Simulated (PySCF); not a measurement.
# C₂H₆N₂Si₂: core binding energies at several levels of theory

Aim: compute the core binding energies of C₂H₆N₂Si₂ (`C#C[SiH]1N[SiH2]N1`) at several levels, and see how far they spread and what each costs.

Programs: PySCF 2.14.0, with density-fitted response routines of our own. Each step states its level of theory. These are calculated values for one molecule in the gas phase, unless marked as measured. Atoms are numbered from 0 throughout.

### 1 Starting geometry

12 atoms, charge 0, multiplicity 1; geometry from: GFN2-xTB. The atoms were then displaced at random by about 0.01 Å, so the start is not that level's minimum.

Bonds of the start (Å): C0–C1 1.23, C1–Si2 1.87, Si2–N3 1.70, N3–Si4 1.75, Si4–N5 1.75, N5–Si2 1.74, C0–H6 1.03, Si2–H7 1.47, N3–H8 0.99, Si4–H9 1.46, Si4–H10 1.46, N5–H11 1.01.

### 2 Geometry optimisation at PBE0-D3(BJ)/def2-SVP

What the job is given:

```
{"job": {"xc": "PBE0", "basis": "def2-SVP", "d3": "d3bj", "grid": 1, "shake": 0.01, "kind": "geom"}, "charge": 0, "multiplicity": 1}
C      3.125150    -0.533230    -0.266790
C      1.999230    -0.030340    -0.322170
Si     0.302920     0.741490    -0.400260
N     -0.900760    -0.294360    -1.001220
Si    -1.841050    -0.429310     0.472890
N     -0.589800     0.626310     1.086530
H      4.075610    -0.936670    -0.226840
H      0.383530     2.082230    -0.992800
H     -1.077140    -0.706730    -1.879120
H     -3.157060     0.207200     0.437840
H     -1.862220    -1.763600     1.076710
H     -0.418720     1.008730     2.006180
```

The run is started by

```
$ OMP_NUM_THREADS=1 python probes_run.py task.json out
```

This one command runs all jobs of the session in turn.

Standard output:

```text
step   0  E = -767.54223227  max force = 0.063714
step   1  E = -767.55001481  max force = 0.007783
step   2  E = -767.55047875  max force = 0.003653
step   3  E = -767.55075195  max force = 0.004048
step   4  E = -767.55087984  max force = 0.001403
step   5  E = -767.55092637  max force = 0.001091
step   6  E = -767.55094920  max force = 0.000680
step   7  E = -767.55095505  max force = 0.000360
optimisation converged
```

It took 45 s on 1 thread of Arm Neoverse V1, shared host; peak memory 0.53 GiB.

Relaxation path:

```tsv
step	energy from step 0 (eV)	largest force component (eV/Å)
0	0.0000	3.2763
1	-0.2118	0.4002
2	-0.2244	0.1878
3	-0.2318	0.2082
4	-0.2353	0.0721
5	-0.2366	0.0561
6	-0.2372	0.0350
7	-0.2374	0.0185
```

Close pairs (by a distance rule), those that changed most:

```tsv
bond	before (Å)	after (Å)	change (Å)
C0–H6	1.033	1.076	+0.043
Si2–N3	1.698	1.740	+0.042
Si4–H9	1.462	1.497	+0.035
Si4–H10	1.465	1.497	+0.032
C1–Si2	1.865	1.840	-0.025
Si2–H7	1.468	1.491	+0.023
N3–H8	0.986	1.008	+0.023
C0–C1	1.234	1.218	-0.017
```

The next job starts from the end point, and lists it.

```tsv
at the end point	value
point group (found at 0.08 Å tolerance)	Cs
rotational constants (GHz, main isotopes)	5.874, 1.437, 1.384
dipole moment (D)	0.48
```

### 3 Core holes by ΔSCF: SCAN, X2C

What the job is given:

```
{"job": {"kind": "xps"}, "charge": 0, "multiplicity": 1}
C      3.119980    -0.399531    -0.317127
C      1.985421     0.042660    -0.335129
Si     0.276987     0.724982    -0.372159
N     -0.933049    -0.343243    -1.022486
Si    -1.797034    -0.460180     0.491981
N     -0.589774     0.628476     1.133627
H      4.120658    -0.794958    -0.299266
H      0.386457     2.073426    -0.998558
H     -1.068748    -0.752833    -1.933932
H     -3.198941     0.064380     0.476280
H     -1.846156    -1.819887     1.116231
H     -0.415988     1.008914     2.051177
```

With the program's defaults for keys left out, this is: delta-SCF UKS SCAN, pcX-2 on the ionised atom, pcseg-1 elsewhere, spin-free X2C.

Standard output:

```text
ground state, core basis on atom 0 (C), 153 functions
  cycle   1  E = -769.24333205  |g| = 7.75e-01
  cycle   2  E = -769.01055456  |g| = 1.21e+00
  cycle   3  E = -769.36195635  |g| = 2.54e-01
  cycle   4  E = -769.37679849  |g| = 1.19e-01
  cycle   5  E = -769.38018329  |g| = 3.67e-02
  cycle   6  E = -769.38054260  |g| = 5.45e-03
  cycle   7  E = -769.38055316  |g| = 1.04e-03
  cycle   8  E = -769.38055481  |g| = 3.42e-04
  E(ground) = -769.45528272 Eh
hole in C 1s of atom 0
  cycle   1  E = -758.12611522  |g| = 1.50e+00
  cycle   2  E = -753.60504134  |g| = 2.60e+00
  cycle   3  E = -758.03981467  |g| = 1.06e+00
  cycle   4  E = -758.45077949  |g| = 7.06e-01
  cycle   5  E = -758.64774914  |g| = 3.58e-01
  cycle   6  E = -758.69944142  |g| = 1.17e-01
  cycle   7  E = -758.70834769  |g| = 2.75e-02
  cycle   8  E = -758.70905677  |g| = 1.22e-02
  cycle   9  E = -758.70930257  |g| = 7.24e-03
  cycle  10  E = -758.70946623  |g| = 4.12e-03
  cycle  11  E = -758.70950914  |g| = 2.46e-03
  cycle  12  E = -758.70951287  |g| = 2.22e-03
  cycle  13  E = -758.70951509  |g| = 4.89e-04
  E(ion) = -758.78294291 Eh   <S^2> = 0.8563   hole on atom = 1.000   binding energy = 290.409 eV
ground state, core basis on atom 1 (C), 153 functions
  cycle   1  E = -769.38171888  |g| = 6.50e-02
  cycle   2  E = -769.37962760  |g| = 9.45e-02
  cycle   3  E = -769.38129793  |g| = 5.08e-02
  cycle   4  E = -769.38200044  |g| = 4.89e-03
  cycle   5  E = -769.38200725  |g| = 6.38e-04
  cycle   6  E = -769.38200711  |g| = 2.63e-04
  E(ground) = -769.45638280 Eh
hole in C 1s of atom 1
  cycle   1  E = -758.14572647  |g| = 1.51e+00
  cycle   2  E = -752.91235873  |g| = 2.69e+00
  cycle   3  E = -757.79896572  |g| = 1.15e+00
  cycle   4  E = -758.55300973  |g| = 5.81e-01
  cycle   5  E = -758.66178113  |g| = 3.45e-01
  cycle   6  E = -758.71268530  |g| = 1.12e-01
  cycle   7  E = -758.72113960  |g| = 2.33e-02
  cycle   8  E = -758.72180836  |g| = 1.22e-02
  cycle   9  E = -758.72221932  |g| = 7.88e-03
  cycle  10  E = -758.72241825  |g| = 5.68e-03
  cycle  11  E = -758.72246257  |g| = 4.86e-03
  cycle  12  E = -758.72248516  |g| = 1.66e-03
  cycle  13  E = -758.72248683  |g| = 3.61e-04
  E(ion) = -758.79546047 Eh   <S^2> = 0.8680   hole on atom = 1.000   binding energy = 290.098 eV
ground state, core basis on atom 2 (Si), 164 functions
  cycle   1  E = -769.48165538  |g| = 2.91e-01
  cycle   2  E = -769.47989453  |g| = 9.92e-02
  cycle   3  E = -769.46924632  |g| = 2.16e-01
  cycle   4  E = -769.48207862  |g| = 2.80e-02
  cycle   5  E = -769.48224018  |g| = 4.95e-03
  cycle   6  E = -769.48224634  |g| = 1.25e-03
  cycle   7  E = -769.48224729  |g| = 2.38e-04
  E(ground) = -769.51500751 Eh
hole in Si 1s of atom 2
  cycle   1  E = -700.52822809  |g| = 4.35e+00
  cycle   2  E = -699.99468130  |g| = 2.42e+00
  cycle   3  E = -700.22026279  |g| = 1.49e+00
  cycle   4  E = -701.26467943  |g| = 7.52e-01
  cycle   5  E = -701.53228848  |g| = 3.01e-01
  cycle   6  E = -701.58122641  |g| = 5.06e-02
  cycle   7  E = -701.58200515  |g| = 3.27e-02
  cycle   8  E = -701.58249138  |g| = 8.66e-03
  cycle   9  E = -701.58252680  |g| = 2.63e-03
  cycle  10  E = -701.58253163  |g| = 8.48e-04
  cycle  11  E = -701.58253335  |g| = 3.29e-04
  E(ion) = -701.62346602 Eh   <S^2> = 0.7520   hole on atom = 1.000   binding energy = 1847.423 eV
hole in Si 2p of atom 2
  cycle   1  E = -765.19404339  |g| = 1.25e+00
  cycle   2  E = -764.58846413  |g| = 1.45e+00
  cycle   3  E = -765.17193469  |g| = 7.78e-01
  cycle   4  E = -765.47388946  |g| = 2.99e-01
  cycle   5  E = -765.51556547  |g| = 9.49e-02
  cycle   6  E = -765.52016044  |g| = 2.43e-02
  cycle   7  E = -765.52046671  |g| = 8.49e-03
  cycle   8  E = -765.52049329  |g| = 3.97e-03
  cycle   9  E = -765.52050180  |g| = 1.06e-03
  cycle  10  E = -765.52050210  |g| = 1.95e-04
  E(ion) = -765.56429671 Eh   <S^2> = 0.7517   hole on atom = 1.003   binding energy = 107.504 eV
  2p3/2 = 107.328 eV   2p1/2 = 107.954 eV
ground state, core basis on atom 3 (N), 153 functions
  cycle   1  E = -769.39514778  |g| = 7.60e-02
  cycle   2  E = -769.39507365  |g| = 2.93e-02
  cycle   3  E = -769.39476160  |g| = 4.49e-02
  cycle   4  E = -769.39522992  |g| = 1.51e-02
  cycle   5  E = -769.39528925  |g| = 2.88e-03
  cycle   6  E = -769.39528914  |g| = 2.93e-04
  E(ground) = -769.46681527 Eh
hole in N 1s of atom 3
  cycle   1  E = -753.83366899  |g| = 1.87e+00
  cycle   2  E = -753.07005011  |g| = 2.12e+00
  cycle   3  E = -754.43895408  |g| = 5.00e-01
  cycle   4  E = -754.36047893  |g| = 5.62e-01
  cycle   5  E = -754.54645151  |g| = 1.15e-01
  cycle   6  E = -754.55271789  |g| = 4.45e-02
  cycle   7  E = -754.55363643  |g| = 1.19e-02
  cycle   8  E = -754.55369637  |g| = 5.01e-03
  cycle   9  E = -754.55370920  |g| = 1.06e-03
  cycle  10  E = -754.55371150  |g| = 4.01e-04
  E(ion) = -754.62446935 Eh   <S^2> = 0.7656   hole on atom = 1.000   binding energy = 403.881 eV
ground state, core basis on atom 4 (Si), 164 functions
  cycle   1  E = -769.48013521  |g| = 2.90e-01
  cycle   2  E = -769.48019743  |g| = 4.94e-02
  cycle   3  E = -769.48008335  |g| = 4.37e-02
  cycle   4  E = -769.48029271  |g| = 2.59e-02
  cycle   5  E = -769.48046938  |g| = 4.75e-03
  cycle   6  E = -769.48047260  |g| = 1.09e-03
  cycle   7  E = -769.48047401  |g| = 1.01e-04
  E(ground) = -769.51301005 Eh
hole in Si 1s of atom 4
  cycle   1  E = -700.53650871  |g| = 4.35e+00
  cycle   2  E = -698.89622268  |g| = 2.51e+00
  cycle   3  E = -691.14674551  |g| = 3.59e+00
  cycle   4  E = -701.29658504  |g| = 7.02e-01
  cycle   5  E = -701.47460165  |g| = 4.70e-01
  cycle   6  E = -701.57716764  |g| = 1.44e-01
  cycle   7  E = -701.57824812  |g| = 1.38e-01
  cycle   8  E = -701.58723598  |g| = 5.62e-02
  cycle   9  E = -701.58904608  |g| = 8.80e-03
  cycle  10  E = -701.58908512  |g| = 2.15e-03
  cycle  11  E = -701.58908902  |g| = 1.36e-03
  cycle  12  E = -701.58908827  |g| = 4.62e-04
  E(ion) = -701.62929106 Eh   <S^2> = 0.7521   hole on atom = 1.000   binding energy = 1847.210 eV
hole in Si 2p of atom 4
  cycle   1  E = -765.20047749  |g| = 1.24e+00
  cycle   2  E = -763.53547233  |g| = 1.67e+00
  cycle   3  E = -765.00292907  |g| = 8.51e-01
  cycle   4  E = -765.48937324  |g| = 2.37e-01
  cycle   5  E = -765.48563076  |g| = 2.65e-01
  cycle   6  E = -765.51740966  |g| = 1.05e-01
  cycle   7  E = -765.52302986  |g| = 2.59e-02
  cycle   8  E = -765.52337861  |g| = 6.69e-03
  cycle   9  E = -765.52340372  |g| = 1.57e-03
  cycle  10  E = -765.52340496  |g| = 7.13e-04
  cycle  11  E = -765.52340490  |g| = 3.83e-04
  E(ion) = -765.56671048 Eh   <S^2> = 0.7519   hole on atom = 1.003   binding energy = 107.384 eV
  2p3/2 = 107.213 eV   2p1/2 = 107.839 eV
```

It took 42 s on 1 thread of Arm Neoverse V1, shared host; peak memory 0.61 GiB.

The holes in one table. −ε is the ground-state orbital energy:

```tsv
hole	stands for	environment	ΔSCF (eV; 2p as the shell's mean)	−ε (eV)	⟨S²⟩
C1s on C0	C0	terminal alkyne carbon	290.41 (doubtful)	273.9	0.856
C1s on C1	C1	alkyne carbon	290.10 (doubtful)	273.4	0.868
Si1s on Si2	Si2		1847.42	1794.1	0.752
Si2p on Si2	Si2		107.54	96.8	0.752
N1s on N3	N3, N5	nitrogen bonded to 2 Si, H, in a 4-membered ring	403.88	385.3	0.766
Si1s on Si4	Si4		1847.21	1793.9	0.752
Si2p on Si4	Si4		107.42	96.6	0.752
```

Each hole run stands for the others of its class of like atoms.

Doubtful: the ion did not converge, its hole moved, or its ⟨S²⟩ is well above 0.75.

With the spin-orbit splitting: Si2 2p3/2 107.33, 2p1/2 107.95 eV; Si4 2p3/2 107.21, 2p1/2 107.84 eV. The table gives each 2p level as the mean over the whole 2p shell (two parts 2p3/2, one part 2p1/2), which differs a little from the single hole in the log.

### 4 Core-electron binding energies: B3LYP, X2C

Settings changed since step 3:

```diff
@@ -1,2 +1,2 @@
-{"job": {"kind": "xps"}, "charge": 0, "multiplicity": 1}
+{"job": {"kind": "xps", "xc": "B3LYP"}, "charge": 0, "multiplicity": 1}
 C      3.119980    -0.399531    -0.317127
```

Method: delta-SCF UKS B3LYP, pcX-2 on the ionised atom, pcseg-1 elsewhere, spin-free X2C.

Standard output:

```text
ground state, core basis on atom 0 (C), 153 functions
  cycle   1  E = -769.42204738  |g| = 6.86e-01
  cycle   2  E = -769.30030187  |g| = 9.88e-01
  cycle   3  E = -769.52204645  |g| = 1.36e-01
  cycle   4  E = -769.52554766  |g| = 7.44e-02
  cycle   5  E = -769.52677391  |g| = 2.77e-02
  cycle   6  E = -769.52696958  |g| = 2.74e-03
  cycle   7  E = -769.52697469  |g| = 3.09e-04
  E(ground) = -769.52650883 Eh
hole in C 1s of atom 0
  cycle   1  E = -758.27595685  |g| = 1.51e+00
  cycle   2  E = -753.90814268  |g| = 2.62e+00
  cycle   3  E = -758.29102030  |g| = 9.84e-01
  cycle   4  E = -758.66540074  |g| = 6.03e-01
  cycle   5  E = -758.81485357  |g| = 2.71e-01
  cycle   6  E = -758.84339025  |g| = 8.70e-02
  cycle   7  E = -758.84730314  |g| = 2.56e-02
  cycle   8  E = -758.84773233  |g| = 5.59e-03
  cycle   9  E = -758.84777534  |g| = 3.18e-03
  cycle  10  E = -758.84779888  |g| = 1.56e-03
  cycle  11  E = -758.84780953  |g| = 5.42e-04
  cycle  12  E = -758.84781008  |g| = 1.57e-04
  E(ion) = -758.84728705 Eh   <S^2> = 0.7867   hole on atom = 1.000   binding energy = 290.596 eV
ground state, core basis on atom 1 (C), 153 functions
  cycle   1  E = -769.52790856  |g| = 4.58e-02
  cycle   2  E = -769.52733567  |g| = 5.22e-02
  cycle   3  E = -769.52776497  |g| = 3.23e-02
  cycle   4  E = -769.52802990  |g| = 3.74e-03
  cycle   5  E = -769.52803464  |g| = 5.72e-04
  cycle   6  E = -769.52803469  |g| = 8.56e-05
  E(ground) = -769.52730373 Eh
hole in C 1s of atom 1
  cycle   1  E = -758.29658336  |g| = 1.51e+00
  cycle   2  E = -753.40498289  |g| = 2.72e+00
  cycle   3  E = -758.19774882  |g| = 1.01e+00
  cycle   4  E = -758.70403499  |g| = 5.80e-01
  cycle   5  E = -758.83898418  |g| = 2.14e-01
  cycle   6  E = -758.85707209  |g| = 9.37e-02
  cycle   7  E = -758.86130690  |g| = 1.64e-02
  cycle   8  E = -758.86150952  |g| = 4.97e-03
  cycle   9  E = -758.86156707  |g| = 3.05e-03
  cycle  10  E = -758.86159891  |g| = 1.50e-03
  cycle  11  E = -758.86161069  |g| = 3.62e-04
  E(ion) = -758.86094127 Eh   <S^2> = 0.7868   hole on atom = 1.000   binding energy = 290.247 eV
ground state, core basis on atom 2 (Si), 164 functions
  cycle   1  E = -769.60067268  |g| = 1.69e-01
  cycle   2  E = -769.60080777  |g| = 4.98e-02
  cycle   3  E = -769.60098297  |g| = 2.80e-02
  cycle   4  E = -769.60112534  |g| = 8.19e-03
  cycle   5  E = -769.60114085  |g| = 1.96e-03
  cycle   6  E = -769.60114109  |g| = 7.72e-04
  cycle   7  E = -769.60114012  |g| = 8.47e-05
  E(ground) = -769.60070631 Eh
hole in Si 1s of atom 2
  cycle   1  E = -700.68560746  |g| = 4.39e+00
  cycle   2  E = -700.60068537  |g| = 2.21e+00
  cycle   3  E = -700.93435322  |g| = 1.21e+00
  cycle   4  E = -701.54386211  |g| = 6.33e-01
  cycle   5  E = -701.73825729  |g| = 1.99e-01
  cycle   6  E = -701.75789697  |g| = 3.89e-02
  cycle   7  E = -701.75845868  |g| = 1.77e-02
  cycle   8  E = -701.75859795  |g| = 3.75e-03
  cycle   9  E = -701.75860622  |g| = 9.47e-04
  cycle  10  E = -701.75860565  |g| = 1.19e-04
  E(ion) = -701.75821618 Eh   <S^2> = 0.7516   hole on atom = 1.000   binding energy = 1846.088 eV
hole in Si 2p of atom 2
  cycle   1  E = -765.32079158  |g| = 1.24e+00
  cycle   2  E = -765.01856801  |g| = 1.26e+00
  cycle   3  E = -765.45450678  |g| = 6.03e-01
  cycle   4  E = -765.62850663  |g| = 2.09e-01
  cycle   5  E = -765.64858050  |g| = 6.16e-02
  cycle   6  E = -765.65038690  |g| = 1.70e-02
  cycle   7  E = -765.65052878  |g| = 3.93e-03
  cycle   8  E = -765.65053571  |g| = 1.18e-03
  cycle   9  E = -765.65053656  |g| = 2.63e-04
  E(ion) = -765.65013965 Eh   <S^2> = 0.7519   hole on atom = 1.002   binding energy = 107.500 eV
  2p3/2 = 107.323 eV   2p1/2 = 107.944 eV
ground state, core basis on atom 3 (N), 153 functions
  cycle   1  E = -769.53965504  |g| = 5.56e-02
  cycle   2  E = -769.53953305  |g| = 3.29e-02
  cycle   3  E = -769.53955614  |g| = 3.13e-02
  cycle   4  E = -769.53975941  |g| = 7.32e-03
  cycle   5  E = -769.53977420  |g| = 1.95e-03
  cycle   6  E = -769.53977455  |g| = 1.55e-04
  E(ground) = -769.53923369 Eh
hole in N 1s of atom 3
  cycle   1  E = -753.99120983  |g| = 1.88e+00
  cycle   2  E = -753.42411000  |g| = 2.05e+00
  cycle   3  E = -754.65040232  |g| = 3.55e-01
  cycle   4  E = -754.63969748  |g| = 3.39e-01
  cycle   5  E = -754.70030025  |g| = 6.46e-02
  cycle   6  E = -754.70210255  |g| = 2.44e-02
  cycle   7  E = -754.70236299  |g| = 5.05e-03
  cycle   8  E = -754.70237583  |g| = 1.80e-03
  cycle   9  E = -754.70237783  |g| = 3.53e-04
  E(ion) = -754.70184128 Eh   <S^2> = 0.7586   hole on atom = 1.000   binding energy = 403.746 eV
ground state, core basis on atom 4 (Si), 164 functions
  cycle   1  E = -769.59919801  |g| = 1.69e-01
  cycle   2  E = -769.59922865  |g| = 5.34e-02
  cycle   3  E = -769.59924171  |g| = 4.34e-02
  cycle   4  E = -769.59958171  |g| = 1.46e-02
  cycle   5  E = -769.59962440  |g| = 3.04e-03
  cycle   6  E = -769.59962645  |g| = 9.22e-04
  cycle   7  E = -769.59962747  |g| = 7.75e-05
  E(ground) = -769.59914780 Eh
hole in Si 1s of atom 4
  cycle   1  E = -700.69330700  |g| = 4.39e+00
  cycle   2  E = -699.63052838  |g| = 2.45e+00
  cycle   3  E = -694.46559075  |g| = 2.62e+00
  cycle   4  E = -701.52320063  |g| = 6.79e-01
  cycle   5  E = -701.66131329  |g| = 4.61e-01
  cycle   6  E = -701.74951717  |g| = 1.70e-01
  cycle   7  E = -701.76169516  |g| = 7.71e-02
  cycle   8  E = -701.76472670  |g| = 1.56e-02
  cycle   9  E = -701.76484066  |g| = 3.68e-03
  cycle  10  E = -701.76485101  |g| = 8.21e-04
  cycle  11  E = -701.76484998  |g| = 2.61e-04
  E(ion) = -701.76448174 Eh   <S^2> = 0.7517   hole on atom = 1.000   binding energy = 1845.875 eV
hole in Si 2p of atom 4
  cycle   1  E = -765.32549878  |g| = 1.23e+00
  cycle   2  E = -764.72186186  |g| = 1.39e+00
  cycle   3  E = -765.54361201  |g| = 3.93e-01
  cycle   4  E = -765.64510014  |g| = 1.06e-01
  cycle   5  E = -765.64082912  |g| = 1.39e-01
  cycle   6  E = -765.65077009  |g| = 2.56e-02
  cycle   7  E = -765.65112493  |g| = 4.33e-03
  cycle   8  E = -765.65113747  |g| = 8.16e-04
  cycle   9  E = -765.65113848  |g| = 4.93e-04
  E(ion) = -765.65075122 Eh   <S^2> = 0.7522   hole on atom = 1.002   binding energy = 107.441 eV
  2p3/2 = 107.200 eV   2p1/2 = 107.821 eV
```

It took 55 s on 1 thread of Arm Neoverse V1, shared host; peak memory 0.72 GiB.

The holes in one table. −ε is the ground-state orbital energy:

```tsv
hole	stands for	environment	ΔSCF (eV; 2p as the shell's mean)	−ε (eV)	⟨S²⟩
C1s on C0	C0	terminal alkyne carbon	290.60	277.2	0.787
C1s on C1	C1	alkyne carbon	290.25	276.7	0.787
Si1s on Si2	Si2		1846.09	1803.7	0.752
Si2p on Si2	Si2		107.53	99.4	0.752
N1s on N3	N3, N5	nitrogen bonded to 2 Si, H, in a 4-membered ring	403.75	389.0	0.759
Si1s on Si4	Si4		1845.88	1803.4	0.752
Si2p on Si4	Si4		107.41	99.2	0.752
```

Each hole run stands for the others of its class of like atoms.

With the spin-orbit splitting: Si2 2p3/2 107.32, 2p1/2 107.94 eV; Si4 2p3/2 107.20, 2p1/2 107.82 eV. The table gives each 2p level as the mean over the whole 2p shell (two parts 2p3/2, one part 2p1/2), which differs a little from the single hole in the log.

[end of part 1 of 4]
